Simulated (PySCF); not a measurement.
# C₄H₄MoN₄ (+3): ligand-field states, part 2 of 2

PySCF 2.14.0. Atoms count from 0. The steps go on from the part before.

## Step 5: Ligand-field states: state-averaged CASSCF (bond length × 1.04)

What the job is given:

```
{"job": {"kind": "lf", "basis": {"metal": "x2c-TZVPall", "ligand": "x2c-SVPall"}, "nevpt": true, "reuse": true}, "charge": 3, "metal": "Mo", "open_shell": "d3"}
Mo     0.000000     0.000000     0.000000
N      1.194884     1.194884     1.194884
C      1.858837     1.858837     1.858837
H      2.482375     2.482375     2.482376
N     -1.194884    -1.194884     1.194884
C     -1.858837    -1.858837     1.858837
H     -2.482375    -2.482375     2.482376
N     -1.194884     1.194884    -1.194884
C     -1.858837     1.858837    -1.858837
H     -2.482375     2.482375    -2.482376
N      1.194884    -1.194884    -1.194884
C      1.858837    -1.858837    -1.858837
H      2.482375    -2.482375    -2.482376
```

With the program's defaults for keys left out, this is: state-averaged CASSCF of the metal d shell, SC-NEVPT2 on the averaged canonical orbitals, state-interaction spin-orbit coupling.

Output:

```text
basis functions 195, electrons 95, active (3e, 5o)
start from the orbitals of the previous structure
stage 1: DIIS on the effective Fock matrix, level shift 0.30
cycle   1  E = -4412.2065395425  dE = -4.412e+03  max|g| = 7.651e+00
cycle   2  E = -4416.3254605404  dE = -4.119e+00  max|g| = 6.879e-01
cycle   3  E = -4416.4965988171  dE = -1.711e-01  max|g| = 1.158e-01
cycle   4  E = -4416.5096486542  dE = -1.305e-02  max|g| = 5.600e-02
cycle   5  E = -4416.5142411272  dE = -4.592e-03  max|g| = 1.866e-02
cycle   6  E = -4416.5151856870  dE = -9.446e-04  max|g| = 5.674e-03
cycle   7  E = -4416.5153485647  dE = -1.629e-04  max|g| = 2.990e-03
cycle   8  E = -4416.5153989111  dE = -5.035e-05  max|g| = 2.586e-03
cycle   9  E = -4416.5154152921  dE = -1.638e-05  max|g| = 1.328e-03
cycle  10  E = -4416.5154187726  dE = -3.480e-06  max|g| = 9.529e-04
cycle  11  E = -4416.5154197866  dE = -1.014e-06  max|g| = 6.245e-04
cycle  12  E = -4416.5154200955  dE = -3.089e-07  max|g| = 3.773e-04
cycle  13  E = -4416.5154201902  dE = -9.479e-08  max|g| = 2.488e-04
cycle  14  E = -4416.5154202233  dE = -3.311e-08  max|g| = 1.677e-04
cycle  15  E = -4416.5154202382  dE = -1.486e-08  max|g| = 1.147e-04
cycle  16  E = -4416.5154202445  dE = -6.279e-09  max|g| = 7.995e-05
cycle  17  E = -4416.5154202473  dE = -2.811e-09  max|g| = 5.834e-05
cycle  18  E = -4416.5154202487  dE = -1.412e-09  max|g| = 4.337e-05
cycle  19  E = -4416.5154202495  dE = -7.494e-10  max|g| = 3.305e-05
cycle  20  E = -4416.5154202499  dE = -4.420e-10  max|g| = 2.476e-05
cycle  21  E = -4416.5154202501  dE = -2.492e-10  max|g| = 1.835e-05
cycle  22  E = -4416.5154202503  dE = -1.373e-10  max|g| = 1.369e-05
cycle  23  E = -4416.5154202504  dE = -7.822e-11  max|g| = 1.033e-05
cycle  24  E = -4416.5154202504  dE = -3.638e-11  max|g| = 7.740e-06
converged average energy = -4416.5154202504

 mult deg   label        CASSCF/cm-1   NEVPT2/cm-1
   2   2   2E                  0.0           0.0
   4   3   4T1              -844.1        1518.3
   2   3   2T1             10037.0       11015.0
   2   3   2T2             11598.3       12252.8
   4   3   4T2             10621.7       13850.1
   2   3   2T1             14628.7       14675.7
   4   3   4T1             18515.4       19644.0
   2   1   2A1             19427.1       21370.4
   2   3   2T2             21339.6       22131.6
   2   2   2E              23239.8       24347.0
   2   3   2T1             24081.1       25171.9
   2   3   2T2             27139.9       26509.3
   4   1   4A2             22623.7       26767.0
   2   3   2T1             28533.0       29085.1
   2   3   2T2             30152.6       29349.5
   2   1   2A2             31123.2       30164.9
   2   2   2E              34537.0       35706.6
   2   3   2T1             36299.8       37147.1
   2   2   2E              46958.4       43384.4
   2   3   2T2             50224.5       47718.0

spin-orbit levels / cm-1
      0.00  x4  2E 0.78 4T1 0.21
   1678.11  x2  4T1 1.00
   1991.10  x4  4T1 0.86 2E 0.13
   2267.09  x4  4T1 0.91 2E 0.08
   2521.62  x2  4T1 1.00
  11240.21  x2  2T1 0.98
  11515.90  x4  2T1 0.96
  12335.13  x2  2T2 0.90 4T2 0.09
  12389.53  x4  2T2 0.75 4T2 0.21
  14384.86  x2  4T2 0.90 2T2 0.09
  14455.52  x2  4T2 0.79 2T1 0.19
  14515.53  x4  4T2 0.96
  14741.98  x4  4T2 0.78 2T2 0.19
  14906.23  x2  2T1 0.79 4T2 0.19
  15148.54  x4  2T1 0.91 4T1 0.04
  19870.56  x2  4T1 0.98
  20167.59  x4  4T1 0.96 2T1 0.04
  20284.08  x2  4T1 0.97
  20335.95  x4  4T1 0.99
  21909.58  x2  2A1 0.99
```

Wall time 22 s (1 thread of Arm Neoverse V1, shared host); peak memory 0.56 GiB.

Warnings kept with the result: strongly covalent, metal-shell active space is small for this complex.

From this job:

```tsv
quantity	value
spin-orbit constant ζ	617 cm⁻¹
```

Powder susceptibility:

```tsv
T (K)	χT (cm³ K/mol)	μ(eff)
2	0.393	1.77
20	0.398	1.78
100	0.419	1.83
300	0.471	1.94
```

## Step 6: Ligand-field states: state-averaged CASSCF (bond length × 1.08)

What the job is given:

```
{"job": {"kind": "lf", "basis": {"metal": "x2c-TZVPall", "ligand": "x2c-SVPall"}, "nevpt": true, "reuse": true}, "charge": 3, "metal": "Mo", "open_shell": "d3"}
Mo     0.000000     0.000000     0.000000
N      1.240841     1.240841     1.240842
C      1.904794     1.904794     1.904794
H      2.528332     2.528332     2.528333
N     -1.240841    -1.240841     1.240842
C     -1.904794    -1.904794     1.904794
H     -2.528332    -2.528332     2.528333
N     -1.240841     1.240841    -1.240842
C     -1.904794     1.904794    -1.904794
H     -2.528332     2.528332    -2.528333
N      1.240841    -1.240841    -1.240842
C      1.904794    -1.904794    -1.904794
H      2.528332    -2.528332    -2.528333
```

Level: state-averaged CASSCF of the metal d shell, SC-NEVPT2 on the averaged canonical orbitals, state-interaction spin-orbit coupling.

Output:

```text
basis functions 195, electrons 95, active (3e, 5o)
start from the orbitals of the previous structure
stage 1: DIIS on the effective Fock matrix, level shift 0.30
cycle   1  E = -4415.7678811676  dE = -4.416e+03  max|g| = 3.598e+00
cycle   2  E = -4416.4964100489  dE = -7.285e-01  max|g| = 3.094e-01
cycle   3  E = -4416.5265328689  dE = -3.012e-02  max|g| = 5.003e-02
cycle   4  E = -4416.5290751625  dE = -2.542e-03  max|g| = 1.167e-02
cycle   5  E = -4416.5293672456  dE = -2.921e-04  max|g| = 3.107e-03
cycle   6  E = -4416.5294267648  dE = -5.952e-05  max|g| = 1.493e-03
cycle   7  E = -4416.5294405611  dE = -1.380e-05  max|g| = 8.497e-04
cycle   8  E = -4416.5294446469  dE = -4.086e-06  max|g| = 3.983e-04
cycle   9  E = -4416.5294454590  dE = -8.121e-07  max|g| = 1.553e-04
cycle  10  E = -4416.5294456120  dE = -1.530e-07  max|g| = 6.494e-05
cycle  11  E = -4416.5294456326  dE = -2.055e-08  max|g| = 2.240e-05
cycle  12  E = -4416.5294456353  dE = -2.711e-09  max|g| = 1.156e-05
cycle  13  E = -4416.5294456357  dE = -4.720e-10  max|g| = 7.863e-06
converged average energy = -4416.5294456357

 mult deg   label        CASSCF/cm-1   NEVPT2/cm-1
   4   3   4T1                 0.0           0.0
   2   2   2E               3103.8         690.1
   2   3   2T1             11495.0       10082.5
   4   3   4T2              9651.0       10548.3
   2   3   2T2             12793.3       11129.8
   2   3   2T1             15935.2       13679.6
   4   3   4T1             18195.8       16914.8
   2   1   2A1             19245.2       18799.4
   2   3   2T2             21494.7       20268.4
   4   1   4A2             19859.5       21707.7
   2   2   2E              23248.2       21997.9
   2   3   2T1             23573.0       22424.1
   2   3   2T2             27296.7       24959.9
   2   3   2T1             28138.2       26691.6
   2   3   2T2             30445.3       26735.4
   2   1   2A2             31846.6       28475.0
   2   2   2E              32494.8       31707.4
   2   3   2T1             35092.3       33214.4
   2   2   2E              47485.7       41447.8
   2   3   2T2             49797.5       44782.0

spin-orbit levels / cm-1
      0.00  x2  4T1 0.76 2E 0.23
      0.01  x2  4T1 0.76 2E 0.23
    538.13  x2  4T1 1.00
   1101.78  x2  4T1 0.97
   1101.79  x2  4T1 0.97
   1537.66  x2  4T1 1.00
   2070.83  x4  2E 0.74 4T1 0.25
  10549.91  x2  2T1 0.83 4T2 0.17
  10724.07  x2  4T2 0.68 2T2 0.31
  10724.08  x2  4T2 0.68 2T2 0.31
  10878.57  x2  4T2 0.68 2T2 0.31
  10921.43  x2  2T1 0.82 4T2 0.16
  10921.44  x2  2T1 0.82 4T2 0.16
  11800.27  x2  4T2 0.84 2T1 0.14
  11800.28  x2  4T2 0.84 2T1 0.14
  11847.02  x2  4T2 0.83 2T1 0.16
  12213.94  x2  2T2 0.68 4T2 0.31
  12878.66  x2  2T2 0.64 4T2 0.29 2T1 0.03
  12878.67  x2  2T2 0.64 4T2 0.29 2T1 0.03
  14164.93  x2  2T1 0.94 4T1 0.04
  14473.35  x4  2T1 0.87 4T1 0.09
  17571.87  x2  4T1 0.96 2T1 0.04
  17983.46  x2  4T1 0.90 2T1 0.09
  17983.48  x2  4T1 0.90 2T1 0.09
  18053.89  x2  4T1 0.98
  18093.16  x2  4T1 0.99
  18093.17  x2  4T1 0.99
  19790.12  x2  2A1 0.98
```

Wall time 16 s (1 thread of Arm Neoverse V1, shared host); peak memory 0.56 GiB.

From this job:

```tsv
quantity	value
spin-orbit constant ζ	653 cm⁻¹
```

Powder susceptibility:

```tsv
T (K)	χT (cm³ K/mol)	μ(eff)
2	0.493	1.99
20	0.510	2.02
100	0.585	2.16
300	0.769	2.48
```

## Step 7: The runs side by side

From the NEVPT2 states (cm⁻¹; the spread is that of the fitted one-electron ligand-field levels):

```tsv
step	setting	ground state	next state	orbital spread	Racah B	ζ	μ(eff), 300 K
2	as given	2E	4T1 at 4015	13606	490	567	1.77
3	bond length × 0.92	2E	4T1 at 9552	17742	324	412	1.73
4	bond length × 0.96	2E	4T1 at 6737	15675	430	501	1.74
5	bond length × 1.04	2E	4T1 at 1518	11700	532	617	1.94
6	bond length × 1.08	4T1	2E at 690	11007	529	653	2.48
```

## Step 8: Summary of results

What follows sums up all 2 parts.

| quantity | value |
| --- | --- |
| spin-orbit constant ζ (step 2, state-averaged CASSCF) | 567 cm⁻¹ |
| ground multiplicity, μ(eff) at 300 K (step 2, 4 donors at 1.99 Å) | 2, 1.77 μB |
| ground multiplicity, μ(eff) at 300 K (step 3, 4 donors at 1.83 Å) | 2, 1.73 μB |
| ground multiplicity, μ(eff) at 300 K (step 4, 4 donors at 1.91 Å) | 2, 1.74 μB |
| ground multiplicity, μ(eff) at 300 K (step 5, 4 donors at 2.07 Å) | 2, 1.94 μB |
| ground multiplicity, μ(eff) at 300 K (step 6, 4 donors at 2.15 Å) | 4, 2.48 μB |

In words: In step 2, χT goes from 0.35 at 2 K to 0.39 cm³ K/mol at 300 K, as higher levels fill or mix in. In step 3 ζ is 52 % of the free ion's 788 cm⁻¹: an effective value, diluted by mixing with the ligands. In step 5 the ground spin is not settled: NEVPT2 puts multiplicity 2 lowest, 1518 cm⁻¹ below multiplicity 4, and CASSCF favours 4. In step 6 the ground spin is not settled: NEVPT2 puts multiplicity 4 lowest, 690 cm⁻¹ below multiplicity 2, within the method's error. The spread of the ligand-field levels runs from 11007 cm⁻¹ (bond length × 1.08) to 17742 cm⁻¹ (bond length × 0.92); μ(eff) at 300 K: 1.73 to 2.48 μB; the ground multiplicity changes (2, 4). The bonding is strongly covalent, and an active space of the metal's shell alone is small for it, so these values are rough.
